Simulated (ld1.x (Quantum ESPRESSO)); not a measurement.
# Beryllium: generating and testing a PAW potential

Task: generate the file, and judge it by its errors in other configurations, its logarithmic derivatives, its ghosts and its cutoff.

Program: ld1.x (Quantum ESPRESSO) 7.5. Reference atom: PBEsol, scalar-relativistic, spherical and spin-unpolarised. All values are calculated.

## Step 1: The design

Typed settings, in words:

| Quantity | Value |
| --- | --- |
| element | beryllium (Be, Z = 4) |
| type | PAW |
| frozen core | [He] |
| valence charge | 2 |
| reference configuration | 2s1 2p1 |
| partial waves | 2s (bound): rcut 1.75, rcutus 2.40 bohr; 2s channel at 0.55 Ry: rcut 1.75, rcutus 2.40 bohr; 2p (bound): rcut 3.20, rcutus 4.40 bohr; 2p channel at 3.55 Ry: rcut 3.20, rcutus 4.40 bohr; 3d channel at 0.1 Ry: rc 5.94 bohr |
| local potential | the d channel |
| core correction | Bessel-smoothed model core inside 2.05 bohr |
| augmentation charge | PSQ, inside the norm-conserving radii |

## Step 2: Generation

File Be.in:

```
 &input
   title='Be', zed=4., rel=1, dft='PBESOL', iswitch=3,
   config='[He] 2s1 2p1 3d-2',
   nld=3, rlderiv=6.45, eminld=-2.0, emaxld=5.0, deld=0.02
 /
 &inputp
   pseudotype=3, lpaw=.true., tm=.true., lloc=2,
   nlcc=.true., new_core_ps=.true., rcore=2.05,
   which_augfun='PSQ', rmatch_augfun_nc=.true.,
   file_pseudopw='Be.UPF', file_wfcaegen='ae.wfc', file_wfcncgen='nc.wfc', file_beta='beta', file_chi='chi', file_wfcusgen='us.wfc'
 /
5
2S  1  0   1.00   0.00  1.75  2.40  0.0
2S  1  0   0.00   0.55  1.75  2.40  0.0
2P  2  1   1.00   0.00  3.20  4.40  0.0
2P  2  1   0.00   3.55  3.20  4.40  0.0
3D  3  2  -2.00   0.10  5.94  5.94  0.0
 &test
   configts(1)='2s1 2p1'
 /
```

Command:

```
$ ld1.x < Be.in > Be.out
```

Output in Be.out (without the banner and most projector matrices):

```text
     Program LD1 v.7.5
     --------------------------- All-electron run ----------------------------

     Be
     scalar relativistic calculation

     atomic number is  4.00
     dft =PBESOL   lsd =0 sic =0 latt =0  beta=0.20 tr2=1.0E-14
     Exchange-correlation= PBESOL
                           (   1   4  10   8   0   0   0)
     mesh =1041 r(mesh) = 100.85720 a.u. xmin = -7.00 dx = 0.01250
     1 Ry =  13.60569312 eV, c = 137.03599908

     n l     nl                  e(Ry)          e(Ha)          e(eV)
     1 0     1S 1( 2.00)        -7.8558        -3.9279      -106.8840
     2 0     2S 1( 1.00)        -0.4487        -0.2244        -6.1052
     2 1     2P 1( 1.00)        -0.1834        -0.0917        -2.4957

     final scf error:  1.0E-15 reached in  19 iterations

     Etot =     -28.806316 Ry,     -14.403158 Ha,    -391.929902 eV

     Ekin =      28.650010 Ry,      14.325005 Ha,     389.803245 eV
     Encl =     -66.285238 Ry,     -33.142619 Ha,    -901.856606 eV
     Eh   =      13.966516 Ry,       6.983258 Ha,     190.024135 eV
     Exc  =      -5.137605 Ry,      -2.568802 Ha,     -69.900675 eV

     normalization and overlap integrals

     s(1S/1S) =  1.000000  <r> =   0.4215  <r2> =    0.2423  r(max) =   0.2661
     s(2S/2S) =  1.000000  <r> =   2.5838  <r2> =    8.0012  r(max) =   2.0415
     s(2P/2P) =  1.000000  <r> =   3.1093  <r2> =   12.2638  r(max) =   2.2563

     ------------------------ End of All-electron run ------------------------

     --------------------- Generating PAW atomic setup --------------------

      Generating local pot.: lloc=2, matching radius rcloc =   5.9400

      Computing core charge for nlcc:

       r > 2.07 : true rho core
      Core charge pseudized with two Bessel functions
      Integrated core pseudo-charge :   0.03
      Wfc-us  2S rcutus= 2.372  Estimated cut-off energy=     8.16 Ry
      Wfc-us  2S rcutus= 2.372  Estimated cut-off energy=    11.37 Ry
      Wfc-us  2P rcutus= 4.431  Estimated cut-off energy=     4.09 Ry
      Wfc-us  2P rcutus= 4.431  Estimated cut-off energy=     5.18 Ry

     Required augmentation: PSQ   radius:    4.400000

     Q pseudized with Bessel functions
     Expected ecutrho=      60.1651 due to l1=  0   l2=  1

     Estimated PAW energy =   -6.075840 Ryd

     The PAW screened D coefficients
    -0.03946    -0.05126     0.00000     0.00000
    -0.05126    -0.03371     0.00000     0.00000
     0.00000     0.00000    -0.15944     0.10210
     0.00000     0.00000     0.10210    -0.88595

     The PAW descreened D coefficients (US)
    -0.07854    -0.08688     0.00000     0.00000
    -0.08688    -0.06700     0.00000     0.00000
     0.00000     0.00000     0.07059     0.53092
     0.00000     0.00000     0.53092    -0.60499

     ------------------- End of pseudopotential generation -------------------

     [... the all-electron block is printed once more ...]


     Computing logarithmic derivative in   6.48814
     Computing logarithmic derivative in   6.48814
     Computing the partial wave expansion
     R is outside the sphere for l=    0 j= 0.00
     R is outside the sphere for l=    0 j= 0.00
     R is outside the sphere for l=    1 j= 0.00
     R is outside the sphere for l=    1 j= 0.00
       no projector for channel:   2

     ---------------------- Testing the pseudopotential ----------------------

     Be
     scalar relativistic calculation

     atomic number is  4.00   valence charge is  2.00
     dft = SLA  PW   PSX  PSC   lsd =0 sic =0 latt =0  beta=0.20 tr2=1.0E-14
     mesh =1041 r(mesh) = 100.85720 xmin = -7.00 dx = 0.01250

     n l     nl             e AE (Ry)        e PS (Ry)    De AE-PS (Ry)
     1 0     2S   1( 1.00)       -0.44872       -0.44872       -0.00000
     2 1     2P   1( 1.00)       -0.18343       -0.18343        0.00000

     eps = 6.1E-15  iter =  1

     Etot =     -28.806316 Ry,     -14.403158 Ha,    -391.929902 eV
     Etotps =    -6.075840 Ry,      -3.037920 Ha,     -82.666018 eV

     Ekin =       1.904964 Ry,       0.952482 Ha,      25.918359 eV
     Encl =      -4.133453 Ry,      -2.066726 Ha,     -56.238493 eV
     Ehrt =       1.290253 Ry,       0.645127 Ha,      17.554791 eV
     Ecxc =      -5.137605 Ry,      -2.568802 Ha,     -69.900676 eV
     (Ecc =      -0.007045 Ry,      -0.003523 Ha,      -0.095859 eV)

     ---------------------- End of pseudopotential test ----------------------
```

Wall time 1.7 s (1 thread of Neoverse-V2, shared host). This counts the later configuration tests of the new file too.

Partial waves on a coarse radial grid (AE all-electron, PS pseudo):

```
r (bohr)   2p AE   2p PS    2s AE   2s PS
   0.297  0.0816  0.0143  -0.2346  0.1691
   0.594  0.2108  0.0554  -0.0004  0.3236
   0.891  0.3251  0.1179   0.2560  0.4520
   1.188  0.4140  0.1940   0.4465  0.5474
   1.485  0.4788  0.2745   0.5665  0.6083
   1.782  0.5190  0.3502   0.6254  0.6375
   2.079  0.5379  0.4132   0.6383  0.6398
   2.376  0.5400  0.4582   0.6199  0.6199
   2.673  0.5291  0.4825   0.5815  0.5815
   2.970  0.5089  0.4870   0.5321  0.5321
   3.267  0.4823  0.4747   0.4777  0.4777
   3.564  0.4518  0.4504   0.4225  0.4225
   3.861  0.4191  0.4193   0.3693  0.3693
   4.158  0.3857  0.3858   0.3197  0.3197
   4.455  0.3527  0.3527   0.2747  0.2747
   4.752  0.3209  0.3209   0.2345  0.2345
   5.049  0.2907  0.2907   0.1992  0.1992
   5.346  0.2626  0.2626   0.1685  0.1685
   5.643  0.2365  0.2365   0.1421  0.1421
   5.940  0.2126  0.2126   0.1195  0.1195
   6.237  0.1907  0.1907   0.1002  0.1002
   6.534  0.1708  0.1708   0.0839  0.0839
   6.831  0.1527  0.1527   0.0701  0.0701
   7.128  0.1364  0.1364   0.0585  0.0585
   7.425  0.1217  0.1217   0.0488  0.0488
   7.722  0.1084  0.1084   0.0406  0.0406
```

## Step 3: Transferability test

File Be.test.in:

```
 &input
   title='Be', zed=4., rel=1, dft='PBESOL', iswitch=2,
   config='[He] 2s1 2p1 3d-2'
 /
 &test
   file_pseudo='Be.UPF', nconf=6,
   configts(1)='2s1 2p1',
   configts(2)='2s2 2p0',
   configts(3)='2s1 2p0',
   configts(4)='2s1.5 2p0',
   configts(5)='2s0 2p1',
   configts(6)='2s0 2p2'
 /
```

Command:

```
$ ld1.x < Be.test.in > Be.test.out
```

Be.test.out, the pseudopotential blocks, each with the warnings that came before it:

```text
     ---------------------- Testing the pseudopotential ----------------------

     Be
     scalar relativistic calculation

     atomic number is  4.00   valence charge is  2.00
     dft =SLA  PW   PSX  PSC   lsd =0 sic =0 latt =0  beta=0.20 tr2=1.0E-14
     mesh =1041 r(mesh) = 100.85720 xmin = -7.00 dx = 0.01250

     n l     nl             e AE (Ry)        e PS (Ry)    De AE-PS (Ry)
     1 0     2S   1( 1.00)       -0.44872       -0.44872       -0.00000
     2 1     2P   1( 1.00)       -0.18343       -0.18343        0.00000

     eps = 9.7E-15  iter =  1

     Etot =     -28.806316 Ry,     -14.403158 Ha,    -391.929901 eV
     Etotps =    -6.075840 Ry,      -3.037920 Ha,     -82.666018 eV

     Ekin =       1.904964 Ry,       0.952482 Ha,      25.918359 eV
     Encl =      -4.133453 Ry,      -2.066726 Ha,     -56.238493 eV
     Ehrt =       1.290253 Ry,       0.645127 Ha,      17.554791 eV
     Ecxc =      -5.137605 Ry,      -2.568802 Ha,     -69.900676 eV
     (Ecc =      -0.007045 Ry,      -0.003523 Ha,      -0.095859 eV)

     ---------------------- End of pseudopotential test ----------------------

     Warning: convergence not achieved
     ---------------------- Testing the pseudopotential ----------------------

     Be
     [...]
     n l     nl             e AE (Ry)        e PS (Ry)    De AE-PS (Ry)
     1 0     2S   1( 2.00)       -0.40742       -0.40732       -0.00010
     2 1     2P   1( 0.00)       -0.14467       -0.14453       -0.00014

     eps = 1.5E-13  iter =201

     Etot =     -29.070470 Ry,     -14.535235 Ha,    -395.523897 eV
     Etotps =    -6.339945 Ry,      -3.169973 Ha,     -86.259346 eV
     dEtot_ae =      -0.264154 Ry
     dEtot_ps =      -0.264105 Ry,   Delta E=      -0.000049 Ry

     [...]
     ---------------------- End of pseudopotential test ----------------------

     Warning: n=2, l=1 expected 0 nodes, found 1
     ---------------------- Testing the pseudopotential ----------------------

     Be
     [...]
     n l     nl             e AE (Ry)        e PS (Ry)    De AE-PS (Ry)
     1 0     2S   1( 1.00)       -0.99787       -0.99811        0.00023
     2 1     2P   1( 0.00)       -0.70944       -0.69558       -0.01386  !

     eps = 7.7E-15  iter = 40

     Etot =     -28.375343 Ry,     -14.187671 Ha,    -386.066204 eV
     Etotps =    -5.644832 Ry,      -2.822416 Ha,     -76.801853 eV
     dEtot_ae =       0.430974 Ry
     dEtot_ps =       0.431008 Ry,   Delta E=      -0.000034 Ry

     [...]
     ---------------------- End of pseudopotential test ----------------------

     ---------------------- Testing the pseudopotential ----------------------

     Be
     [...]
     n l     nl             e AE (Ry)        e PS (Ry)    De AE-PS (Ry)
     1 0     2S   1( 1.50)       -0.69132       -0.69126       -0.00006
     2 1     2P   1( 0.00)       -0.41076       -0.40801       -0.00275

     eps = 7.6E-15  iter =162

     Etot =     -28.796960 Ry,     -14.398480 Ha,    -391.802605 eV
     Etotps =    -6.066478 Ry,      -3.033239 Ha,     -82.538635 eV
     dEtot_ae =       0.009356 Ry
     dEtot_ps =       0.009362 Ry,   Delta E=      -0.000006 Ry

     [...]
     ---------------------- End of pseudopotential test ----------------------

     Warning: n=1, l=0 expected 0 nodes, found 1
     ---------------------- Testing the pseudopotential ----------------------

     Be
     [...]
     n l     nl             e AE (Ry)        e PS (Ry)    De AE-PS (Ry)
     1 0     2S   1( 0.00)       -1.00310       -1.02650        0.02340  !
     2 1     2P   1( 1.00)       -0.71740       -0.73115        0.01375  !

     eps = 7.2E-15  iter = 18

     Etot =     -28.088202 Ry,     -14.044101 Ha,    -382.159458 eV
     Etotps =    -5.345746 Ry,      -2.672873 Ha,     -72.732582 eV
     dEtot_ae =       0.718114 Ry
     dEtot_ps =       0.730094 Ry,   Delta E=      -0.011980 Ry

     [...]
     ---------------------- End of pseudopotential test ----------------------

     ---------------------- Testing the pseudopotential ----------------------

     Be
     [...]
     n l     nl             e AE (Ry)        e PS (Ry)    De AE-PS (Ry)
     1 0     2S   1( 0.00)       -0.48015       -0.48297        0.00282
     2 1     2P   1( 2.00)       -0.21388       -0.21641        0.00253

     eps = 2.1E-15  iter = 10

     Etot =     -28.540426 Ry,     -14.270213 Ha,    -388.312281 eV
     Etotps =    -5.809800 Ry,      -2.904900 Ha,     -79.046360 eV
     dEtot_ae =       0.265890 Ry
     dEtot_ps =       0.266040 Ry,   Delta E=      -0.000150 Ry

     [...]
     ---------------------- End of pseudopotential test ----------------------
```

Excitation and ionisation energies from 2s1 2p1, with the error of the potential. A star marks tests that logged a warning.

| valence configuration | charge | ΔE all-electron (eV) | error AE − PS (meV) |
| --- | --- | --- | --- |
| 2s2 2p0 * | 0 | -3.594 | -0.7 |
| 2s1 2p0 * | +1 | 5.864 | -0.5 |
| 2s1.5 2p0 | +0.5 | 0.127 | -0.1 |
| 2s0 2p1 * | +1 | 9.770 | -163 |
| 2s0 2p2 | 0 | 3.618 | -2.0 |

## Step 4: Does it scatter like the atom?

Taken from the files of the generation run. The phase is arctan(r·u′/u) with u = r·R, unwrapped, with energies in Ry. A pole is an energy at which the radial function vanishes at the test radius. The pseudo phase is shifted by a multiple of π to meet the all-electron one at the reference energy. Levels narrower than the energy grid can be missing from the poles. The last column is the largest difference on the grid between −1 and +1 Ry.

```tsv
channel	radius (bohr)	reference (Ry)	poles AE	poles PS	window around the reference with phases within 0.05 rad (Ry)	largest difference near zero (rad)
s	6.49	-0.45	-0.44, 0.46, 1.79, 3.67	-0.44, 0.46, 1.78, 3.50	below 2.4	0.003
p	6.49	-0.18	-0.15, 0.59, 1.81, 3.53	-0.15, 0.97, 2.82, 3.53	below 0.0	0.518
d	6.49	0.10	0.43, 1.42, 2.94, 4.94	0.43, 1.52, 3.16	below 0.7	0.663
```

Phases (rad) along the scan:

```
E (Ry)     d AE     d PS     s AE     s PS
 -2.00    1.463    1.463    1.459    1.459
 -1.52    1.448    1.448    1.441    1.441
 -1.04    1.424    1.424    1.410    1.410
 -0.56    1.375    1.375    1.315    1.315
 -0.08    1.181    1.181   -2.119   -2.117
  0.40   -1.537   -1.532   -4.668   -4.668
  0.88   -3.546   -2.882   -5.041   -5.040
  1.36   -4.691   -4.659   -7.701   -7.702
  1.84   -4.882   -4.806   -7.865   -7.868
  2.32   -7.627   -6.930   -8.002   -8.030
  2.80   -7.831   -7.789  -10.627  -10.768
  3.28   -7.912   -7.871  -10.941  -10.963
  3.76   -8.257   -7.969  -11.006  -11.031
  4.24  -10.875  -10.425  -11.074  -11.175
  4.72  -10.972  -10.927  -11.573  -13.951
```

## Step 5: Plane-wave convergence, by spherical Bessel functions

A separate test, outside the generator: the pseudo-atom's Hamiltonian at the reference potential is diagonalised in spherical Bessel functions j_l(qr) that vanish at 20 bohr, with q² up to the cutoff.

All-electron valence levels (Ry): 2s -0.4487, 2p -0.1834. The lowest levels of each channel (Ry) by cutoff; the last column sums, over occupied levels, occupation times the distance from the level at 400 Ry. A positive value at high cutoff is not a bound level.

```
cutoff (Ry)     s #1     p #1    d #1    f #1  Σ f·Δε (mRy)
          6  -0.4486  -0.1834  0.0523  0.1035           0.2
          8  -0.4487  -0.1834  0.0523  0.1035           0.0
         10  -0.4487  -0.1834  0.0523  0.1035           0.0
        400  -0.4487  -0.1834  0.0523  0.1035           0.0
```

The sum stays within 10 mRy from 6 Ry or less and within 1 mRy from 6 Ry or less. The sum leaves out empty levels, which can need more. Ghost test: no level below the all-electron spectrum of its channel (s, p, d, f tested).

## Step 6: Outcome

| quantity | value |
| --- | --- |
| cutoffs for 10 and 1 mRy, occupied levels | 6 Ry or less and 6 Ry or less |
| bound ghosts | none found |
| largest test error (AE − PS) | -163 meV, for 2s0 2p1 (one of 3 tests with a warning) |
| largest phase difference near zero energy, channels read | 0.663 rad |
| lowest eigenvalue of the overlap (Bessel basis) | 0.093 (p) |
| density cutoff estimated by the generator | 60 Ry |

In words: By total energies transferability is poor: the largest error is 163 meV on 9.8 eV, for 2s0 2p1. The potential is soft on the atom at that tolerance: the looser tolerance needs 6 Ry or less. The Bessel-basis test finds no level below the valence levels. Near zero energy the largest phase difference among the channels read is 0.66 rad, in the d channel. These are tests on the free atom; a crystal test is still owed.
